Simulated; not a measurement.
# C4H10O3 (diethylene glycol): PBE0/6-31G(d) (spherical functions)

What is the electronic atomisation energy of C4H10O3 (diethylene glycol) at PBE0/6-31G* (spherical functions)? 

The results are computed with an electronic-structure code.

29 further runs of the same task are left out: 29 set aside as unsound or not needed. Runs told in other sessions of the task aren't counted.

### 1 Starting point

The species is C4H10O3 (17 atoms), meant as a singlet with charge 0. SMILES: `OCCOCCO`. The coordinates come from a PBE0-D4/def2-TZVP relaxation. This is a higher conformer, about 13 kJ/mol above the lowest found by a separate search.

Bond lengths: O1–C2 1.407 Å, C2–C3 1.513 Å, C3–O4 1.413 Å, O4–C5 1.406 Å, C5–C6 1.515 Å, C6–O7 1.409 Å, O1–H8 0.964 Å, C2–H9 1.100 Å, C2–H10 1.093 Å, C3–H11 1.099 Å, C3–H12 1.093 Å, C5–H13 1.101 Å, C5–H14 1.099 Å, C6–H15 1.092 Å, C6–H16 1.098 Å, O7–H17 0.960 Å. Some angles: O1–C2–C3 111.0°, C2–C3–O4 111.4°, C3–O4–C5 114.4°, O4–C5–C6 108.0°, C5–C6–O7 111.6°, O1–C2–H9 110.9°, O1–C2–H10 107.7°, C3–C2–H9 110.4°, C3–C2–H10 109.4°, C2–O1–H8 106.4°.

### 2 The energy at PBE0/6-31G(d) (spherical functions)

molecule.yaml

```yaml
crystal:
  periodic: [false, false, false]
  atoms:
    - {symbol: O, position_ang: [-0.476230, -1.058510, -2.460200]}
    - {symbol: C, position_ang: [-0.035540, -1.760630, -1.323850]}
    - {symbol: C, position_ang: [-0.857350, -1.394850, -0.106970]}
    - {symbol: O, position_ang: [-0.853100, 0.000290, 0.117670]}
    - {symbol: C, position_ang: [0.308980, 0.484500, 0.744010]}
    - {symbol: C, position_ang: [0.107540, 1.958110, 1.030620]}
    - {symbol: O, position_ang: [1.226610, 2.518830, 1.676800]}
    - {symbol: H, position_ang: [-0.682240, -0.164670, -2.164900]}
    - {symbol: H, position_ang: [1.032160, -1.573570, -1.136380]}
    - {symbol: H, position_ang: [-0.145970, -2.829020, -1.528730]}
    - {symbol: H, position_ang: [-0.496620, -1.932040, 0.781170]}
    - {symbol: H, position_ang: [-1.902430, -1.664410, -0.278290]}
    - {symbol: H, position_ang: [1.196700, 0.350640, 0.106410]}
    - {symbol: H, position_ang: [0.494780, -0.053210, 1.684230]}
    - {symbol: H, position_ang: [-0.740520, 2.084200, 1.706230]}
    - {symbol: H, position_ang: [-0.134290, 2.483350, 0.097500]}
    - {symbol: H, position_ang: [1.957520, 2.550970, 1.054670]}
basis:
  gaussian:
    orbitals: 6-31G_st_-spherical.json
total_charge: 0
hamiltonian:
  xc: pbe0
accuracy: high
output: {orbitals: {seedname: orbitals}}
```

The basis set 6-31G* is read from a file made from the Basis Set Exchange's data (not shown).

On the command line:

```bash
$ dft run molecule.yaml --threads 1 --pin off --max-ram 3480MiB --events-out events.jsonl --progress --plain --runs-dir runs
```

The log of the run:

```text
Warning: RAYON_NUM_THREADS=1 ignored (pool sized by the plan → 1); use --threads N
Functional definition: PBE0
  name "PBE0"
  parameter a = 0.25
  parameter kappa = 0.804
  parameter beta = 0.06672455060314922
  exchange = (1 - a)*pbe_x(kappa = kappa, mu = beta*pi^2/3) + a*exact_x
  correlation = pbe_c(beta = beta)
2973 factors; integrals over basis functions are off by at most 1.8e-8 eV
mean field evaluation 1: about -10431.7588 eV, gradient 5.9e1 eV
mean field evaluation 2: about -10429.5854 eV, gradient 7.0e1 eV
mean field evaluation 4: about -10438.6504 eV, gradient 2.3e0 eV
mean field evaluation 8: about -10439.1748 eV, gradient 2.2e-1 eV
mean field evaluation 16: about -10439.1750 eV, gradient 1.2e-4 eV
mean field -10439.17497013 eV, -383.6326042252 hartree, gradient 5.1e-8 eV, S^2 0.000000; 0 other end points of the search recorded, 0 dependent functions left out
reference -10439.17497226 eV, -383.6326043036 hartree; 29, 29 occupied and 89, 89 virtual orbitals, 2973 factors
Total energy: -10439.17497226 eV, -383.6326043036 hartree
```

It took 21 s on 1 thread of Arm Neoverse V1, shared host; peak memory 0.53 GiB.

### 3 The C atom, same level

molecule.yaml

```yaml
crystal:
  periodic: [false, false, false]
  atoms:
    - {symbol: C, position_ang: [0.000000, 0.000000, 0.000000]}
basis:
  gaussian:
    orbitals: 6-31G_st_-spherical.json
total_charge: 0
magnetization:
  spin_polarized: true
  initial_magnetization: 2
hamiltonian:
  xc: pbe0
accuracy: high
```

The basis set 6-31G* is read from a file made from the Basis Set Exchange's data (not shown).

Run the same way, it converges to -37.79246 Eh (log not shown).

### 4 The H atom at the same level

job.yaml

```yaml
basis:
  gaussian:
    orbitals: "6-31G*"
crystal:
  periodic: [false, false, false]
  atoms:
    - {symbol: H, position_ang: [0.000000, 0.000000, 0.000000]}
magnetization:
  spin_polarized: true
  initial_magnetization: 1
hamiltonian:
  xc: pbe0
accuracy: high
```

On the command line:

```bash
$ dft run job.yaml --threads 1 --pin off --max-ram 3480MiB --events-out events.jsonl --progress --plain --runs-dir runs
```

The log of the run:

```text
Warning: RAYON_NUM_THREADS=1 ignored (pool sized by the plan → 1); use --threads N
[... 7 set-up lines as earlier in the session ...]
3 factors; integrals over basis functions are off by at most 5.4e-10 eV
mean field evaluation 1: about -13.5805 eV, gradient 4.1e-1 eV
mean field evaluation 2: about -13.5821 eV, gradient 3.1e-2 eV
mean field evaluation 4: about -13.5815 eV, gradient 2.3e-5 eV
mean field evaluation 8: about -13.5815 eV, gradient 1.4e-10 eV
mean field -13.58145828 eV, -0.4991093860 hartree, gradient 1.2e-9 eV, S^2 0.750000; 0 other end points of the search recorded, 0 dependent functions left out
reference -13.58145949 eV, -0.4991094305 hartree; 1, 0 occupied and 1, 2 virtual orbitals, 3 factors
Total energy: -13.58145949 eV, -0.4991094305 hartree
```

Run time: 0.1 s. Hardware: 1 thread of Arm Neoverse V1, shared host.

### 5 The O atom, same level

in.yaml

```yaml
crystal:
  periodic: [false, false, false]
  atoms:
    - symbol: O
      position_ang: [0.000000, 0.000000, 0.000000]
basis:
  gaussian: {orbitals: 6-31G_st_-spherical.json}
magnetization: {spin_polarized: true, initial_magnetization: 2}
hamiltonian: {xc: {name: PBE0}}
accuracy: high
```

The basis set 6-31G* is read from a file made from the Basis Set Exchange's data (not shown).

On the command line:

```bash
$ dft run in.yaml --threads 1 --pin off --max-ram 3480MiB --events-out events.jsonl --progress --plain --runs-dir runs
```

The log of the run:

```text
Warning: RAYON_NUM_THREADS=1 ignored (pool sized by the plan → 1); use --threads N
[... 7 set-up lines as earlier in the session ...]
96 factors; integrals over basis functions are off by at most 1.3e-9 eV
mean field evaluation 1: about -2040.3202 eV, gradient 4.9e0 eV
mean field evaluation 2: about -2040.3952 eV, gradient 2.2e0 eV
mean field evaluation 4: about -2040.4150 eV, gradient 2.3e-2 eV
mean field evaluation 8: about -2040.4147 eV, gradient 2.0e-4 eV
mean field -2040.41474199 eV, -74.9838587253 hartree, gradient 1.6e-9 eV, S^2 2.002340; 0 other end points of the search recorded, 0 dependent functions left out
reference -2040.41474244 eV, -74.9838587418 hartree; 5, 3 occupied and 9, 11 virtual orbitals, 96 factors
Total energy: -2040.41474244 eV, -74.9838587418 hartree
```

It took 0.3 s on 1 thread of Arm Neoverse V1, shared host.

### 6 Results

Level: PBE0/6-31G* (spherical functions).

| quantity | value |
| --- | --- |
| molecule: total energy | -383.63260 Eh |
| molecule: HOMO energy | -7.27 eV |
| molecule: LUMO energy | 2.10 eV |
| molecule: HOMO–LUMO gap | 9.37 eV |
| C atom: total energy | -37.79246 Eh |
| C atom: ⟨S²⟩ | 2.002 |
| H atom: total energy | -0.49911 Eh |
| H atom: ⟨S²⟩ | 0.750 |
| O atom: total energy | -74.98386 Eh |
| O atom: ⟨S²⟩ | 2.002 |
| electronic atomisation energy | 68.575 eV |

Taking the molecule apart into free atoms costs 68.58 eV (1581 kcal/mol), before zero-point energy and without spin-orbit coupling.
